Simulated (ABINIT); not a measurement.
A run of ABINIT 10.8.3 (patched build) is set up as follows.

Contents of run.abi:

```
ndtset 7
getwfk -1
scalecart1 3*0.9795861087
scalecart2 3*0.9864848297
scalecart3 3*0.9932883884
scalecart4 3*1.0000000000
scalecart5 3*1.0066227096
scalecart6 3*1.0131594038
scalecart7 3*1.0196128224

pp_dirpath "./"
pseudos "In.GGA_PBE-JTH.xml, Pt.GGA_PBE-JTH.xml"

acell 4.3874561559 4.3874561559 4.3874561559 Angstrom
rprim
     0.0000000000     0.7071067812     0.7071067812
     0.7071067812     0.0000000000     0.7071067812
     0.7071067812     0.7071067812     0.0000000000
ntypat 2
znucl 49 78
natom 3
typat 1 2 2
xred
     0.0000000000     0.0000000000     0.0000000000
     0.2500000000     0.2500000000     0.2500000000
     0.7500000000     0.7500000000     0.7500000000

ecut 22.0
pawecutdg 44.0
pawxcdev 0

kptopt 1
ngkpt 8 8 8
nshiftk 1
shiftk 0.0 0.0 0.0

ixc 11

nband 21
occopt 3
tsmear 0.00183747

nstep 100
tolvrs 1.0e-9

iomode 3
prtwf 1
prtden 0
prteig 0
prtebands 0
enunit 1
```

Potentials or basis: JTH PAW PBE v2.0.

Run with:

```console
$ abinit run.abi > log 2>&1
```

(1) What does it give for the pressure derivative of the bulk modulus?

(2) Predict the equilibrium volume.

## Answers

(1) 5.4.

(2) 19.90 Å³/atom.

Caveat: pressures at fixed basis lie under the slope of the energies; the atomic spheres overlap.

Cost: the PBE equation of state behind this (3 atoms in its input) took 4 min (wall time) on one thread of Intel Xeon 6975P-C (Granite Rapids). The host was shared, so the time is rough.
